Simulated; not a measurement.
# MnInC4N4: from a guess to a relaxed structure, part 2 of 3

Where does this trial cell of MnInC4N4 go when cell and atoms are let free?

DFT PBE, scalar-relativistic, plane waves, PAW. Earlier steps stand in the parts before.

### Step 4. Relaxation on the finer mesh

The end of the coarse run is made exact in the group found at a tolerance of 0.06 Å and reduced to its primitive cell.

Input file input.yaml:

```yaml
crystal:
  lattice:
    - [6.0472251865, 0.0, 0.0]
    - [0.0, 6.0472251865, 0.0]
    - [0.0, 0.0, 6.0472251865]
  atoms:
    - { symbol: Mn, position: [0.0, 0.0, 0.0], spin: 2.89 }
    - { symbol: In, position: [0.5, 0.5, 0.5] }
    - { symbol: C, position: [0.1887645229, 0.1887645229, 0.1887645229] }
    - { symbol: C, position: [0.1887645229, 0.8112354771, 0.8112354771] }
    - { symbol: C, position: [0.8112354771, 0.1887645229, 0.8112354771] }
    - { symbol: C, position: [0.8112354771, 0.8112354771, 0.1887645229] }
    - { symbol: "N", position: [0.3013762042, 0.3013762042, 0.3013762042] }
    - { symbol: "N", position: [0.3013762042, 0.6986237958, 0.6986237958] }
    - { symbol: "N", position: [0.6986237958, 0.3013762042, 0.6986237958] }
    - { symbol: "N", position: [0.6986237958, 0.6986237958, 0.3013762042] }
basis:
  ecutwfc: 420
kpoints:
  mp_grid: { grid: [6, 6, 6] }
hamiltonian:
  xc: pbe
scf:
  occupations: { method: gaussian, width: 0.1 }
output:
  forces: true
  stress: true
  eigenvalues: true
  populations: true
  write_density: true
  write_potential: true
  elf: true
  volumetric_format: npy
magnetization:
  spin_polarized: true
relax:
  adjacent_minimum: "off"
  f_tol: 0.01
  max_steps: 80
  cell: { stress_tol: 0.05 }
```

Run with:

```sh
dft run input.yaml --threads 1 --pin off --max-ram 2560MiB --backend cpu --events-out ev --progress --plain --runs-dir out
```

Standard output:

```text
Warning: RAYON_NUM_THREADS=1 ignored (pool sized by the plan → 1); use --threads N
Engine: dft, x86_64-unknown-linux-gnu
Pseudopotentials: kind: paw
Pseudopotential: Mn, paw, valence charge 15, recommended cutoff 420 eV (normal), Mn.paw
Pseudopotential: In, paw, valence charge 13, recommended cutoff 420 eV (normal), In.paw
Pseudopotential: C, paw, valence charge 4, recommended cutoff 420 eV (normal), C.paw
Pseudopotential: N, paw, valence charge 5, recommended cutoff 420 eV (normal), N.paw
Functional definition: PBE
  parameter kappa = 0.804
  parameter beta = 0.06672455060314922
  exchange = pbe_x(kappa = kappa, mu = beta*pi^2/3)
  correlation = pbe_c(beta = beta)
Crystal: 10 atoms, lattice volume = 221.141 Å³
Basis set: ecut = 420 eV, 4385 PW (Γ), exchange–correlation on 90×90×90 points (8 copies of the dense FFT grid, shifted against one another)
Bands: 44, of which v1, the nominal top of the filled ones, is band 32 counted from 1 (31 counted from 0)
Symmetry: 24 space group operations
Space group: P-43m (ITA 215), of the structure as read, at distance tolerance 6.0e-5 Å
Magnetic group: BNS 215.70 (UNI 1572), of the structure as read, at distance tolerance 6.0e-5 Å
k-points: 20 of 216 (time reversal used)
Non-local potential: Mn, projectors of the file, l = 0: 3, l = 1: 2, l = 2: 3, l = 3: 1
Non-local potential: In, projectors of the file, l = 0: 2, l = 1: 2, l = 2: 2, l = 3: 2
Non-local potential: C, projectors of the file, l = 0: 2, l = 1: 2, l = 2: 1
Non-local potential: N, projectors of the file, l = 0: 2, l = 1: 2, l = 2: 1
PAW form: soft (Blöchl's): semilocal exchange-correlation on the pseudo side does not see the compensation charge
PAW one-centre angular grid: Mn, 590 points (default); XC on 64 Gauss nodes
PAW one-centre angular grid: In, 590 points (default); XC on 64 Gauss nodes
PAW one-centre angular grid: C, 110 points (default); XC on 64 Gauss nodes
PAW one-centre angular grid: N, 110 points (default); XC on 64 Gauss nodes
Initial density: superposition of atomic densities (chi_scale 0.1, normalization cell, long waves kept (reshape's long-wave potential 0.17 eV rms))
Starting moments: Σ|m| = 2.89 μB on 1 of 10 sites
Initial wavefunctions: pseudopotential atomic-orbital guess
Functional: x = pbe(κ = 0.804, μ = 0.2195149727645171), c = pbe(β = 0.06672455060314922)
SCF iter   1: F=—  HF=-12037.698788 eV  |F-HF|=—  |Δ(HF+E_count)|=         —  Δρ=7.03e-2 (↑7.03e-2 ↓4.47e-2)  dr2=3.70e1  dr2_m=8.90e-1  M=4.000 μB ∫|m|=4.004 μB  β_m=0.30  ethr=3.10e-3  ⟨swp⟩=7.0  Hψ=7955  notcnv=0
Mixer restart at iter 1: flushing history
preconditioner: auto → none  [metal: Δε(μ)=0.000 eV  Ē_g=12.133 eV  σ=0.100 eV  W_gap=0.00  n_scr=32 (ndim 8)  ℏωp=18.7 eV  f_vac=0.215  D(μ)=11.12/eV (n_scr^D=92)  sad-step TF]
SCF iter   2: F=—  HF=-12035.813885 eV  |F-HF|=—  |Δ(HF+E_count)|=    1.88e0  Δρ=3.47e-2 (↑3.47e-2 ↓2.99e-2)  dr2=1.47e1  dr2_m=1.57e-1  M=4.000 μB ∫|m|=4.024 μB  β_m=0.45  ethr=3.10e-3  ⟨swp⟩=3.5  Hψ=4035  notcnv=0  defer=165
SCF iter   3: F=—  HF=-12032.217595 eV  |F-HF|=—  |Δ(HF+E_count)|=    3.60e0  Δρ=1.14e-2 (↑1.14e-2 ↓1.04e-2)  dr2=1.19e0  dr2_m=6.21e-3  M=4.000 μB ∫|m|=4.062 μB  β_m=0.48  ethr=3.10e-3  ⟨swp⟩=3.8  Hψ=3789  notcnv=0  defer=220
SCF iter   4: F=—  HF=-12032.071354 eV  |F-HF|=—  |Δ(HF+E_count)|=   1.46e-1  Δρ=1.05e-2 (↑1.05e-2 ↓9.34e-3)  dr2=7.89e-1  dr2_m=1.18e-2  M=4.000 μB ∫|m|=4.114 μB  β_m=0.41  ethr=1.86e-3  ⟨swp⟩=2.9  Hψ=3616  notcnv=0  defer=194
SCF iter   5: F=—  HF=-12031.969670 eV  |F-HF|=—  |Δ(HF+E_count)|=   1.02e-1  Δρ=5.02e-3 (↑5.02e-3 ↓3.35e-3)  dr2=1.39e-1  dr2_m=3.23e-3  M=4.000 μB ∫|m|=4.117 μB  β_m=0.44  ethr=1.23e-3  ⟨swp⟩=3.5  Hψ=3388  notcnv=0  defer=204
SCF iter   6: F=—  HF=-12032.008119 eV  |F-HF|=—  |Δ(HF+E_count)|=         —  Δρ=1.82e-3 (↑1.51e-3 ↓1.82e-3)  dr2=6.67e-3  dr2_m=2.38e-3  M=4.000 μB ∫|m|=4.137 μB  β_m=0.44  ethr=2.17e-4  ⟨swp⟩=2.1  Hψ=3309  notcnv=0  defer=201
Mixer restart at iter 6: flushing history
SCF iter   7: F=—  HF=-12031.998627 eV  |F-HF|=—  |Δ(HF+E_count)|=         —  Δρ=1.31e-3 (↑7.58e-4 ↓1.31e-3)  dr2=5.93e-3  dr2_m=5.52e-4  M=4.000 μB ∫|m|=4.151 μB  β_m=0.44  ethr=1.04e-5  ⟨swp⟩=2.0  Hψ=3257  notcnv=0  defer=201
Mixer restart at iter 7: flushing history
SCF iter   8: F=—  HF=-12032.006643 eV  |F-HF|=—  |Δ(HF+E_count)|=   8.02e-3  Δρ=1.04e-3 (↑1.04e-3 ↓3.88e-4)  dr2=2.00e-3  dr2_m=6.99e-4  M=4.000 μB ∫|m|=4.157 μB  β_m=0.43  ethr=9.26e-6  ⟨swp⟩=2.0  Hψ=3211  notcnv=0  defer=201
SCF iter   9: F=—  HF=-12032.010494 eV  |F-HF|=—  |Δ(HF+E_count)|=   3.85e-3  Δρ=6.07e-4 (↑6.05e-4 ↓6.07e-4)  dr2=2.84e-3  dr2_m=1.19e-4  M=4.000 μB ∫|m|=4.162 μB  β_m=0.30  ethr=3.12e-6  ⟨swp⟩=2.0  Hψ=3072  notcnv=0  defer=201
SCF iter  10: F=—  HF=-12032.013659 eV  |F-HF|=—  |Δ(HF+E_count)|=   3.17e-3  Δρ=3.43e-4 (↑3.43e-4 ↓2.82e-4)  dr2=3.43e-4  dr2_m=1.10e-4  M=4.000 μB ∫|m|=4.167 μB  β_m=0.36  ethr=3.12e-6  ⟨swp⟩=2.5  Hψ=3085  notcnv=0  defer=201
SCF iter  11: F=—  HF=-12032.013987 eV  |F-HF|=—  |Δ(HF+E_count)|=   3.28e-4  Δρ=9.69e-5 (↑9.06e-5 ↓9.69e-5)  dr2=2.61e-5  dr2_m=6.45e-6  M=4.000 μB ∫|m|=4.171 μB  β_m=0.54  ethr=5.37e-7  ⟨swp⟩=2.4  Hψ=2600  notcnv=0  defer=201
SCF iter  12: F=—  HF=-12032.013987 eV  |F-HF|=—  |Δ(HF+E_count)|=   1.80e-7  Δρ=3.69e-5 (↑2.26e-5 ↓3.69e-5)  dr2=3.71e-6  dr2_m=1.25e-6  M=4.000 μB ∫|m|=4.173 μB  β_m=0.54  ethr=4.08e-8  ⟨swp⟩=2.5  Hψ=2971  notcnv=0  defer=201
SCF iter  13: F=—  HF=-12032.013989 eV  |F-HF|=—  |Δ(HF+E_count)|=   2.58e-6  Δρ=1.55e-5 (↑1.25e-5 ↓1.55e-5)  dr2=1.54e-7  dr2_m=3.55e-7  M=4.000 μB ∫|m|=4.174 μB  β_m=0.77  ethr=5.79e-9  ⟨swp⟩=2.2  Hψ=2594  notcnv=0  defer=201
SCF iter  14: F=—  HF=-12032.013990 eV  |F-HF|=—  |Δ(HF+E_count)|=   7.70e-7  Δρ=3.36e-6 (↑3.36e-6 ↓3.07e-6)  dr2=1.31e-7  dr2_m=4.78e-9  M=4.000 μB ∫|m|=4.175 μB  β_m=0.74  ethr=2.41e-10  ⟨swp⟩=2.6  Hψ=3280  notcnv=0  defer=201
SCF iter  15: F=—  HF=-12032.013990 eV  |F-HF|=—  |Δ(HF+E_count)|=   1.74e-9  Δρ=1.15e-6 (↑1.15e-6 ↓5.78e-7)  dr2=5.11e-9  dr2_m=4.16e-10  M=4.000 μB ∫|m|=4.175 μB  β_m=0.79  ethr=2.04e-10  ⟨swp⟩=2.0  Hψ=2367  notcnv=0  defer=201
SCF iter  16: F=-12032.013990 eV  HF=-12032.013990 eV  |F-HF|=9.04e-10  |Δ(HF+E_count)|=   4.69e-9  Δρ=4.04e-7 (↑4.04e-7 ↓3.07e-7)  dr2=1.12e-9  dr2_m=4.01e-11  M=4.000 μB ∫|m|=4.175 μB  ethr=7.98e-12  ⟨swp⟩=13.8  Hψ=13122  notcnv=0
SCF 1 converged in 16 iterations: F = -12032.013990 eV  dr2 = 1.12e-9
relax step   1: F+E_penalty+E_count = -12032.01398996 eV  Δ(F+E_penalty+E_count) = +0.000e0 eV  max|allowed force component| = 2.666e-3 eV/Å  Δτ_max = 0.0000 Å  P = +0.051 GPa  Ω = 221.141 Å³  (16 SCF iters, dr2 threshold 1.00e-7 eV, accepted)
[... 16 lines left out ...]
relax step   2: F+E_penalty+E_count = -12032.01377885 eV  Δ(F+E_penalty+E_count) = +2.111e-4 eV  max|allowed force component| = 4.174e-3 eV/Å  Δτ_max = 0.0001 Å  P = +0.015 GPa  Ω = 221.282 Å³  energy of the carried Pulay correction = -2.424e-4 eV  (9 SCF iters, dr2 threshold 6.46e-9 eV, accepted)
[... 12 lines left out ...]
relax step   3: F+E_penalty+E_count = -12032.01395712 eV  Δ(F+E_penalty+E_count) = -1.783e-4 eV  max|allowed force component| = 4.182e-3 eV/Å  Δτ_max = 0.0000 Å  P = +0.017 GPa  Ω = 221.282 Å³  stress off target by 1.66e-2 GPa  SCF on the basis re-selected at this cell (its energy is not comparable with the rows above)  (7 SCF iters)
basis re-selected at this cell: Δ(F+E_penalty+E_count) = -1.783e-4 eV, ΔP = +0.002 GPa vs the last step (what re-selecting the basis moved, of the pressure what is left beyond the Pulay correction that the steps carried, after the strain that the cell walked since its last selection, with what the two solves' SCF thresholds leave and, on support functions, any second-order correction that the steps lacked; it is no measure of the basis error at this ecutwfc). This SCF's stress stands 1.66e-2 GPa from its target on what of the cell is left free (relax.cell.stress_tol is 5.00e-2 GPa) and its largest allowed force component is 4.18e-3 eV/Å (relax.f_tol is 1.00e-2 eV/Å): within both
SCF converged after 7 iterations
Magnetization: 4.0000 μB (34.0000 up, 30.0000 down)
Absolute magnetization: 4.1752 μB (∫|ρ↑−ρ↓|, with the PAW one-centre terms)
Spin contamination: 0.0747 ħ² per cell (⟨S²⟩ above its minimum at these occupations)
Per-site moments (μB) at R_I (Å): [(2.63315303316955, 0.8157754801656635), (0.004020254062986857, 0.8583962263520011), (-0.01080520056985813, 0.48657091334092584), (-0.01080520056985812, 0.4865709133409253), (-0.010805200569858099, 0.4865709133409253), (-0.01080520056985811, 0.4865709133409253), (0.041092185949395205, 0.48657091334092584), (0.04109218594939515, 0.4865709133409253), (0.04109218594939512, 0.4865709133409253), (0.04109218594939512, 0.4865709133409253)]
Free energy (F): -12032.013957 eV
Harris-Foulkes:  -12032.013957 eV  (|F-HF|=5.28e-11)
Internal energy: -12031.965201 eV  (E = F + TS)
E sigma→0 (E₀):  -12031.989579 eV
Entropy (-TS):   -0.048757 eV (-4.876 meV/atom)
Fermi energy:    2.381004 eV
--- Per-component energies (eV) ---
  E_band       = -815.006978
  E_kinetic    = 1399.898387
  E_local      = -7603.281443  (includes V_loc(G=0)·N_el)
  E_nonlocal   = 914.629044
  E_hartree    = 2975.564921
  E_xc         = -744.137734
  E_vxc        = -764.411672  (∫ρ·V_xc dr)
  E_paw        = -6366.926900  (= ΣΔE_a)
  E_vpaw       = -712.972066  (= ΣTr[D̂ρ^β])
  E_aug_tail   = 0.000448  (compensation charges beyond the density's cutoff)
  E_ewald      = -2607.711924
  E_smearing   = -0.048757  (= −TS)
  E_closure    = -0.000000  (closes the sum)
  Σ components = -12032.013957   (vs F -12032.013957, Δ=0.00e0)
--- Forces (eV/Å), atoms counted from 1 ---
  atom   1  Mn    -0.00000000    -0.00000000    -0.00000000
  atom   2  In     0.00000000    -0.00000000    -0.00000000
  atom   3  C      0.00418205     0.00418205     0.00418205
  atom   4  C      0.00418205    -0.00418205    -0.00418205
  atom   5  C     -0.00418205     0.00418205    -0.00418205
  atom   6  C     -0.00418205    -0.00418205     0.00418205
  atom   7  N     -0.00020789    -0.00020789    -0.00020789
  atom   8  N     -0.00020789     0.00020789     0.00020789
  atom   9  N      0.00020789    -0.00020789     0.00020789
  atom  10  N      0.00020789     0.00020789    -0.00020789
  max |Σ_I F_I| component: 5.03e-17 eV/Å
--- Stress (GPa, compression-positive) ---
        0.016618      -0.000000       0.000000
       -0.000000       0.016618       0.000000
        0.000000       0.000000       0.016618
  P = ⅓ Tr σ = 0.0166 GPa (0.166 kbar)
--- Band table (eV; the first three rows and the last of 40) ---
  k-point 0 ↑: bands = ["-78.3760", "-47.1251", "-47.1251", "-47.1251", "-16.7237", "-16.6807", "-16.6807", "-16.6807", "-13.8818", "-13.8818", "-13.8818", "-13.7101", "-13.7101", "-8.4158", "-6.0324", "-6.0324", "-6.0324", "-4.9144", "-3.2948", "-3.2948", "-3.2948", "-3.1780", "-3.1780", "-2.6440", "-2.6440", "-2.6440", "-2.6121", "-2.6121", "-2.6121", "0.3728", "0.3728", "1.0494", "1.0494", "1.0494", "4.4590", "4.8788", "4.8788", "4.8788", "5.5846", "5.5846", "6.1530", "6.1530", "6.1530", "6.3681"]
[... 3 lines left out ...]
--- Relaxed structure (2 steps of the walk, 2 accepted, 1 SCFs on fresh bases) ---
  F+E_penalty+E_count = -12032.01395712 eV   max|allowed force component| = 4.182e-3 eV/Å   (the final SCF, on the basis selected at the relaxed cell)
  cell:  # Å, volume = 221.2816 Å³
    - [6.048510706544748, 2.407412430484045e-35, -6.419766481290786e-35]
    - [2.407412430484045e-35, 6.048510706544748, -2.32716534946791e-34]
    - [-6.419766481290786e-35, -2.32716534946791e-34, 6.048510706544748]
  atoms:
    - { symbol: Mn, position: [-6.723345040792392e-22, -8.964460054389413e-22, -4.482230027194521e-22] }
    - { symbol: In, position: [0.5, 0.5, 0.5] }
    - { symbol: C, position: [0.18877201584959058, 0.18877201584959058, 0.18877201584959058] }
    - { symbol: C, position: [0.18877201584959058, 0.8112279841504094, 0.8112279841504094] }
    - { symbol: C, position: [0.8112279841504094, 0.18877201584959058, 0.8112279841504094] }
    - { symbol: C, position: [0.8112279841504094, 0.8112279841504094, 0.18877201584959058] }
    - { symbol: N, position: [0.30136546147079313, 0.30136546147079313, 0.30136546147079313] }
    - { symbol: N, position: [0.30136546147079313, 0.698634538529207, 0.698634538529207] }
    - { symbol: N, position: [0.698634538529207, 0.30136546147079313, 0.698634538529207] }
    - { symbol: N, position: [0.698634538529207, 0.698634538529207, 0.30136546147079313] }
--- Löwdin populations: 10 sites ---
  site symbol       q [e]    m [muB]
     0     Mn     14.1058     3.2442
     1     In     11.8977     0.0297
     2      C      4.0906     0.0449
     3      C      4.0906     0.0449
     4      C      4.0906     0.0449
     5      C      4.0906     0.0449
     6      N      5.2767     0.1116
     7      N      5.2767     0.1116
     8      N      5.2767     0.1116
     9      N      5.2767     0.1116
  spilling = 0.008242 (of n_electrons = 64.000000)
```

It took 1.8 min on 1 thread of Intel Xeon Platinum 8488C (Sapphire Rapids), shared host; peak memory 0.72 GiB.

Relaxation path:

| step | energy from step 1 (eV/cell) | largest force component (eV/Å) | pressure (GPa) | volume (Å³) |
| --- | --- | --- | --- | --- |
| 1 | 0.0000 | 0.0027 | 0.05 | 221.14 |
| 2 | 0.0002 | 0.0042 | 0.01 | 221.28 |
| 3 | 0.0000 | 0.0042 | 0.02 | 221.28 |

Step 1 is the start. Step 3 repeats the geometry before it on a plane-wave basis chosen anew for that cell, so its energy need not be comparable with the rows above.

|  | before | after | change |
| --- | --- | --- | --- |
| a (Å) | 6.047 | 6.049 | 0.0 % |
| b (Å) | 6.047 | 6.049 | 0.0 % |
| c (Å) | 6.047 | 6.049 | 0.0 % |
| volume (Å³/atom) | 22.11 | 22.13 | +0.1 % |
| shortest distance (Å) | 1.180 | 1.180 | 0.0 % |
| space group (0.01 Å) | P-43m | P-43m | same |

The run keeps the 24 symmetry operations of the start, so it could not have lowered the symmetry.

Per atom:

| atom | moment in the atom's sphere (μB) | Löwdin electrons |
| --- | --- | --- |
| Mn1 | 2.63 | 14.11 |
| In2 | 0.00 | 11.90 |
| C3 | -0.01 | 4.09 |
| C4 | -0.01 | 4.09 |
| C5 | -0.01 | 4.09 |
| C6 | -0.01 | 4.09 |
| N7 | 0.04 | 5.28 |
| N8 | 0.04 | 5.28 |
| N9 | 0.04 | 5.28 |
| N10 | 0.04 | 5.28 |

The Löwdin counts miss 0.53 of the 64 electrons, which the atomic orbitals do not span, so they are no charges.

Density in a lattice plane of the grid's cell (edges 6.05 and 6.05 Å, at 0.189 of the third edge), which holds C.

Values in e/Å³, 12 rows by 12 columns:
```
0.23 0.11 0.06 0.03 0.01 0.01 0.01 0.04 0.18 0.60 1.01 0.58
0.22 0.06 0.03 0.01 0.01 0.01 0.03 0.12 0.54 1.44 1.84 1.01
0.13 0.03 0.01 0.01 0.00 0.01 0.05 0.27 1.08 2.09 1.44 0.60
0.05 0.01 0.01 0.00 0.01 0.01 0.06 0.28 0.90 1.08 0.54 0.18
0.01 0.01 0.01 0.01 0.01 0.02 0.04 0.13 0.28 0.27 0.12 0.04
0.01 0.01 0.03 0.05 0.06 0.04 0.03 0.04 0.06 0.05 0.03 0.01
0.01 0.04 0.12 0.27 0.28 0.13 0.04 0.02 0.01 0.01 0.01 0.01
0.05 0.18 0.54 1.08 0.90 0.28 0.06 0.01 0.01 0.00 0.01 0.01
0.13 0.60 1.44 2.09 1.08 0.27 0.05 0.01 0.00 0.01 0.01 0.03
0.22 1.01 1.84 1.44 0.54 0.12 0.03 0.01 0.01 0.01 0.03 0.06
0.23 0.58 1.01 0.60 0.18 0.04 0.01 0.01 0.01 0.03 0.06 0.11
0.24 0.23 0.22 0.13 0.05 0.01 0.01 0.01 0.05 0.13 0.22 0.23
```
Columns run along the first of these edges and rows up along the second, over one cell in 12 and 12 even steps from the bottom left corner. Atoms in the plane (fractional): C at (0.19, 0.19), C at (0.81, 0.81).

ELF in the same plane.

Values, 12 rows by 12 columns:
```
0.29 0.18 0.23 0.20 0.06 0.00 0.02 0.21 0.50 0.74 0.89 0.79
0.66 0.23 0.12 0.06 0.01 0.01 0.16 0.46 0.68 0.41 0.31 0.89
0.63 0.20 0.06 0.02 0.00 0.02 0.33 0.64 0.80 0.77 0.41 0.74
0.28 0.06 0.01 0.00 0.00 0.03 0.33 0.69 0.77 0.80 0.68 0.50
0.04 0.00 0.01 0.02 0.03 0.02 0.12 0.53 0.69 0.64 0.46 0.21
0.00 0.02 0.16 0.33 0.33 0.12 0.03 0.12 0.33 0.33 0.16 0.02
0.04 0.21 0.46 0.64 0.69 0.53 0.12 0.02 0.03 0.02 0.01 0.00
0.28 0.50 0.68 0.80 0.77 0.69 0.33 0.03 0.00 0.00 0.01 0.06
0.63 0.74 0.41 0.77 0.80 0.64 0.33 0.02 0.00 0.02 0.06 0.20
0.66 0.89 0.31 0.41 0.68 0.46 0.16 0.01 0.01 0.06 0.12 0.23
0.29 0.79 0.89 0.74 0.50 0.21 0.02 0.00 0.06 0.20 0.23 0.18
0.17 0.29 0.66 0.63 0.28 0.04 0.00 0.04 0.28 0.63 0.66 0.29
```
Columns run along the first of these edges and rows up along the second, over one cell in 12 and 12 even steps from the bottom left corner. Atoms in the plane (fractional): C at (0.19, 0.19), C at (0.81, 0.81).

Both are smooth fields of the valence electrons: close to the nuclei they are not physical.

Spin density (up less down) in a lattice plane of the grid's cell (edges 6.05 and 6.05 Å, at 0.189 of the third edge), which holds C.

Ten even steps from '0' (-0.03 e/Å³) to '9' (0.06 e/Å³):
```
999765433322222223344457
788754333322222222221235
666554333222222221100024
555443333222233321100124
444333332222333333210123
333333322222333454321223
333333222222333454332222
222222222222233344332222
222222222222223333332222
222222333322222333322222
222223333332222222222222
222223344333222222222222
322223345433322222233333
332212345433322222333333
432101233333322223333344
542100112333222233334455
642000112222222233345566
753212222222222333345788
975444332222222333456799
998754433222222233445789
```
Columns run along the first of these edges and rows up along the second, over one cell in 24 and 20 even steps from the bottom left corner. Atoms in the plane (fractional): C at (0.19, 0.19), C at (0.81, 0.81).

The highest ELF values outside the cores: 0.93 in the shell around C, 0.6 Å from C; 0.88 in the shell around N, 0.6 Å from N; 0.86 between the atoms, 0.6 Å from N.

[end of part 2 of 3]
